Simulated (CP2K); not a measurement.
# SnGeSiH7F (SMILES [F][SnH2][GeH2][SiH3]) at GFN2-xTB, part 2 of 2

CP2K 2026.2. Earlier steps stand in the parts before.

### 3 The doublet anion, same level

File molecule.pdb:

```
HETATM    1 F    MOL A   1      -2.639   1.258  -0.026  1.00  0.00           F
HETATM    2 Sn   MOL A   1      -0.883   1.794   0.473  1.00  0.00          SN
HETATM    3 Ge   MOL A   1       0.492  -0.351   0.830  1.00  0.00          GE
HETATM    4 Si   MOL A   1       0.613  -1.579  -1.113  1.00  0.00          SI
HETATM    5 H    MOL A   1      -0.150   2.742  -0.820  1.00  0.00           H
HETATM    6 H    MOL A   1      -0.923   2.745   1.954  1.00  0.00           H
HETATM    7 H    MOL A   1       2.003   0.038   1.227  1.00  0.00           H
HETATM    8 H    MOL A   1      -0.067  -1.176   1.977  1.00  0.00           H
HETATM    9 H    MOL A   1       1.336  -2.795  -0.868  1.00  0.00           H
HETATM   10 H    MOL A   1      -0.839  -1.947  -1.445  1.00  0.00           H
HETATM   11 H    MOL A   1       1.123  -0.786  -2.168  1.00  0.00           H
END
```

File run.inp:

```
&GLOBAL
  PROJECT_NAME run
  RUN_TYPE ENERGY
  PRINT_LEVEL MEDIUM
&END GLOBAL

&FORCE_EVAL
  METHOD QS
  &DFT
    CHARGE -1
    MULTIPLICITY 2
    LSD T
    &QS
      METHOD XTB
      EPS_DEFAULT 1.0E-10
      &XTB
        GFN_TYPE TBLITE
        &TBLITE
          METHOD GFN2
        &END TBLITE
        CHECK_ATOMIC_CHARGES F
      &END XTB
    &END QS
    &POISSON
      PERIODIC NONE
      POISSON_SOLVER ANALYTIC
    &END POISSON
    &SCF
      SCF_GUESS ATOMIC
      EPS_SCF 1.0E-06
      MAX_SCF 150
      ADDED_MOS 8
      &DIAGONALIZATION
        ALGORITHM STANDARD
      &END DIAGONALIZATION
      &MIXING
        METHOD DIRECT_P_MIXING
        ALPHA 0.4
      &END MIXING
    &END SCF
    &PRINT
      &MOMENTS
        PERIODIC F
        REFERENCE COM
        MAX_MOMENT 1
      &END MOMENTS
      &MO ON
        ENERGIES T
        OCCUPATION_NUMBERS T
        NDIGITS 6
        &EACH
          QS_SCF 0
        &END EACH
        ADD_LAST NUMERIC
      &END MO
      &HIRSHFELD OFF
      &END HIRSHFELD
    &END PRINT
  &END DFT
  &SUBSYS
    &CELL
      ABC [angstrom] 16.6 17.5 16.1
      PERIODIC NONE
    &END CELL
    &TOPOLOGY
      COORD_FILE_NAME molecule.pdb
      COORD_FILE_FORMAT PDB
      CONN_FILE_FORMAT OFF
      &CENTER_COORDINATES
      &END CENTER_COORDINATES
    &END TOPOLOGY
  &END SUBSYS
&END FORCE_EVAL
```

The run is started by

```bash
OMP_NUM_THREADS=1 cp2k.psmp -i run.inp -o run.out
```

What it wrote:

```text
CP2K| version string:                                       CP2K version 2026.2
 CP2K| Input file name                                                   run.inp

 GLOBAL| Basis set file name                                           BASIS_SET
 GLOBAL| Potential file name                                           POTENTIAL
 GLOBAL| Coordinate file name                                       molecule.pdb
 GLOBAL| Method name                                                        CP2K
 GLOBAL| Project name                                                        run
 GLOBAL| Run type                                                         ENERGY
 GLOBAL| FFT library                                                       FFTW3
 GLOBAL| Diagonalization library                                       ScaLAPACK
 GLOBAL| Global print level                                               MEDIUM
 GLOBAL| Total number of message passing processes                             1
 GLOBAL| Number of threads for this process                                    1
 GLOBAL| CPU model name                                                  UNKNOWN

 CELL| Volume [angstrom^3]:                                          4677.050000
 CELL| Vector a [angstrom]:      16.600     0.000     0.000   |a| =    16.600000
 CELL| Vector b [angstrom]:       0.000    17.500     0.000   |b| =    17.500000
 CELL| Vector c [angstrom]:       0.000     0.000    16.100   |c| =    16.100000
 CELL| Angle (b,c), alpha [degree]:                                    90.000000
 CELL| Angle (a,c), beta  [degree]:                                    90.000000
 CELL| Angle (a,b), gamma [degree]:                                    90.000000
 CELL| Numerically orthorhombic:                                             YES
 CELL| Periodicity                                                          NONE

                  #####   #####        #     #   #     #       #
                 #     # #     #      #    ##### #     #   # #####  ####
                 #     # #           #       #   ###   #       #   #    #
                 #     #  #####     #        #   #  #  #   #   #   ######
                 #   # #       #   #         #   #   # #   #   #   #
                 #    #  #     #  #          #   #  #  # # #   #    #   #
                  #### #  #####  #           #   ###   ##  #   #     ###

                                   GFN2-xTB
                                 Version 0.0

 xTB| Parameter file                                             xTB1_parameters
 xTB| Basis expansion STO-NG                                                   6
 xTB| Basis expansion STO-NG for Hydrogen                                      4
 xTB| Repulsive pair potential accuracy                               0.1000E-09
 xTB| Repulsive enhancement factor                                      0.000000
 xTB| Halogen interaction potential                                            T
 xTB| Halogen interaction potential cutoff radius                         20.000
 xTB| Nonbonded interactions                                                   F
 xTB| vdW potential type:                                              DFTD3(BJ)
 xTB| D3 Dispersion: Parameter                                         dftd3.dat
 xTB| Huckel constants ks kp kd                        1.850     2.250     2.000
 xTB| Huckel constants ksp k2sh                                  2.080     2.850
 xTB| Mataga-Nishimoto exponent                                            2.000
 xTB| Repulsion potential exponent                                         1.500
 xTB| Coordination number scaling kcn(s) kcn(p) kc     0.006    -0.003    -0.005
 xTB| Electronegativity scaling                                           -0.007
 xTB| Halogen potential scaling kxr kx2                          1.300     0.440
 xTB| SCC mixer:                                                       AUTO
 xTB| tblite accuracy:                                                 1.000E+00
 xTB| tblite SCC mixer damping:                                            0.400
 xTB| tblite SCC mixer iterations:                                           250
 xTB| tblite SCC mixer memory:                                               250
 xTB| tblite SCC mixer solver:                                         GVD
 xTB| tblite SCC mixer omega0:                                         1.000E-02
 xTB| tblite SCC mixer min weight:                                     1.000E+00
 xTB| tblite SCC mixer max weight:                                     1.000E+05
 xTB| tblite SCC mixer weight factor:                                  1.000E-02

 ATOMIC KIND INFORMATION

  1. Atomic kind: F                                     Number of atoms:       1

     Orbital Basis Set                                                 F _STO-4G

       Number of orbital shell sets:                                           2
       Number of orbital shells:                                               2
       Number of primitive Cartesian functions:                                8
       Number of Cartesian basis functions:                                    4
       Number of spherical basis functions:                                    4
       Norm type:                                                              3

     AE Potential information for                                       Fluorine
       Gaussian exponent of the core charge distribution:               3.858025
       Electronic configuration (s p d ...):                       2   5   0   0

  2. Atomic kind: SN                                    Number of atoms:       1

[... 137 lines left out ...]
  Step     Update method      Time    Convergence         Total energy    Change
[... 35 lines left out ...]
  *** SCF run converged in    33 steps ***

  Core Hamiltonian energy:                                    -14.39194453516645
  Repulsive potential energy:                                   0.05293616574463
  Electrostatic energy:                                         0.11599120612030
  Self-consistent dispersion energy:                           -0.01048052504428
  Non-self consistent dispersion energy:                        0.00001480590811
  Correction for halogen bonding:                               0.00000000000000
  Electronic entropic energy:                                  -0.00001143984718
  Fermi energy:                                                -0.07494800792247

  Total energy:                                               -14.23771487107635
  Total energy (extrapolated to T->0):                        -14.23770915115276

 MULLIKEN POPULATION ANALYSIS

 # Atom  Element  Kind  Atomic population (alpha,beta)   Net charge  Spin moment
      1   F          1           3.753527     3.659391    -0.412918     0.094135
      2   SN         2           1.855610     1.862510     0.281880    -0.006899
      3   GE         3           2.131235     1.854591     0.014175     0.276644
[... 7 lines of this table left out ...]
     11   H          5           0.565847     0.572629    -0.138476    -0.006783
 # Total charge and spin        13.999267    13.000733    -1.000000

 TB_DIPOLE| Dipole type                                             non-periodic
 TB_DIPOLE| Ref. Point [Bohr]      15.51973209      17.85889977      16.04356432
 TB_DIPOLE| Moment [a.u.]           0.76294879      -0.45144399       0.16471870
 TB_DIPOLE| Moment [Debye]          1.93922222      -1.14745605       0.41867313
 TB_DIPOLE| Derivative [a.u.]       0.00000000       0.00000000       0.00000000

 MO| ALPHA EIGENVALUES AND OCCUPATION NUMBERS
 MO|
 MO|  Index      Eigenvalue [a.u.]        Eigenvalue [eV]             Occupation
 MO|      1              -0.635767             -17.300107               1.000000
 MO|      2              -0.561191             -15.270796               1.000000
 MO|      3              -0.545496             -14.843709               1.000000
[... 34 lines of this table left out ...]
 MO|     38               2.059354              56.037875               0.000000
 MO| Sum:                                                              13.999267
 MO| E(Fermi):           -0.074948 a.u.         -2.039439 eV

 MO| BETA EIGENVALUES AND OCCUPATION NUMBERS
 MO|
 MO|  Index      Eigenvalue [a.u.]        Eigenvalue [eV]             Occupation
 MO|      1              -0.633204             -17.230358               1.000000
 MO|      2              -0.557312             -15.165230               1.000000
 MO|      3              -0.541465             -14.734019               1.000000
[... 17 lines of this table left out ...]
 MO|     21               0.046593               1.267869               0.000000
 MO| Sum:                                                              13.000733
 MO| E(Fermi):           -0.074948 a.u.         -2.039439 eV

 ENERGY| Total FORCE_EVAL ( QS ) energy [hartree]            -14.237714871076346

 MEMORY| Estimated peak process memory [MiB]                                 140

 -------------------------------------------------------------------------------
 ----                             MULTIGRID INFO                            ----
 -------------------------------------------------------------------------------
 total grid count     :          1980              cutoff [a.u.]            1.00

 -------------------------------------------------------------------------------
 -                                                                             -
 -                                T I M I N G                                  -
 -                                                                             -
 -------------------------------------------------------------------------------
 SUBROUTINE                       CALLS  ASD         SELF TIME        TOTAL TIME
                                MAXIMUM       AVERAGE  MAXIMUM  AVERAGE  MAXIMUM
 CP2K                                 1  1.0    0.003    0.003    0.150    0.150
 qs_energies                          1  2.0    0.000    0.000    0.142    0.142
 scf_env_do_scf                       1  3.0    0.000    0.000    0.137    0.137
 scf_env_do_scf_inner_loop           33  4.0    0.015    0.015    0.136    0.136
 qs_scf_new_mos                      33  5.0    0.000    0.000    0.091    0.091
 calculate_dm_sparse                 68  6.0    0.000    0.000    0.046    0.046
 cp_dbcsr_plus_fm_fm_t               68  7.0    0.001    0.001    0.045    0.045
 dbcsr_multiply_generic              68  8.0    0.002    0.002    0.034    0.034
 qs_ks_update_qs_env                 33  5.0    0.000    0.000    0.024    0.024
 rebuild_ks_matrix                   33  6.0    0.000    0.000    0.023    0.023
 build_tblite_ks_matrix              33  7.0    0.021    0.021    0.023    0.023
 copy_dbcsr_to_fm                   132  6.5    0.001    0.001    0.019    0.019
 eigensolver                         67  6.0    0.003    0.003    0.019    0.019
 qs_diis_b_step                      32  6.0    0.001    0.001    0.016    0.016
 make_m2s                           136  9.0    0.001    0.001    0.016    0.016
 -------------------------------------------------------------------------------

 -------------------------------------------------------------------------------
```

Wall time 0.43 s (1 thread of Arm Neoverse V1, shared host).

### 4 Results

This closing draws on all 2 parts.

Level: GFN2-xTB.

| quantity | value |
| --- | --- |
| singlet SnGeSiH7F: total energy | -14.07112 Eh |
| singlet SnGeSiH7F: dipole moment (from atomic charges alone) | 3.73 D |
| singlet SnGeSiH7F: HOMO energy | -10.61 eV |
| singlet SnGeSiH7F: LUMO energy | -6.86 eV |
| singlet SnGeSiH7F: HOMO–LUMO gap | 3.75 eV |
| doublet anion: total energy | -14.23771 Eh |
| doublet anion: HOMO energy (highest over α and β) | -2.23 eV |
| doublet anion: LUMO energy (lowest over α and β) | -1.85 eV |
| vertical electron affinity (to the doublet anion) | 4.533 eV |

**Reading.** At fixed nuclei the extra electron is bound by 4.53 eV (105 kcal/mol). A minimal valence basis can't be trusted even for the sign of an electron affinity. xTB total energies overstate such differences by several eV unless an empirical shift is taken off; none is applied here. The dipole (singlet SnGeSiH7F) comes from point charges on the atoms alone, without atomic dipoles, so it is partial.
